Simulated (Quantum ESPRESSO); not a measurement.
**MoSe: zone-centre phonons under several settings**

```
Mo Se
1.0
     3.50023    0.00000    0.00000
     0.00000    3.50023    0.00000
     0.00000    0.00000    3.50023
Mo Se
1 1
Direct
  0.00000 0.00000 0.00000
  0.50000 0.50000 0.50000
```

The cell was built by a generator and needn't be a form met in nature.

All runs used Quantum ESPRESSO 7.5; potentials GBRV 1.5 PBEsol; given cell; no spin polarisation; cutoff 612 eV.

```csv
level,k mesh (s: shifted),occupations,pressure (GPa),lowest optical mode without the field (cm⁻¹)
PBEsol,2 × 2 × 2s,"smeared at first, fixed for the response",-34.8,136i
PBEsol,4 × 4 × 4s,"fermi-dirac, width 0.05 eV",?,?
PBEsol,6 × 6 × 6s,"fermi-dirac, width 0.05 eV",-31.0,127i
PBEsol,8 × 8 × 8s,"fermi-dirac, width 0.05 eV",-30.8,127i
PBEsol,10 × 10 × 10s,"fermi-dirac, width 0.05 eV",-30.8,128i
```

Q: What stands in the row left open?

A: Pressure -30.1 GPa; lowest optical mode without the field 109i cm⁻¹.

Values marked i are imaginary: the cell is unstable against those modes at that level, or the meshes are too thin.

Caveats: some runs use coarse meshes; some modes are imaginary; the cell is more than 3 GPa from zero pressure, which shifts response properties; the pressure on the cell as given is tens of GPa; the mesh is thin for the phonons of a metal (some runs).

For the row left open. Caveat: the k mesh is coarse (spacing up to 0.45 Å⁻¹), so the values aren't converged; the mesh is thin for the phonons of a metal; some modes are imaginary; the cell is more than 3 GPa from zero pressure, which shifts response properties; the pressure on the cell as given is tens of GPa.

Timing: 5 timed runs behind this (PBEsol phonon) took 51 s to 5.1 min of wall time each (median 1.9 min), on one thread of Arm Neoverse V1. The hosts were shared, so the times are rough.
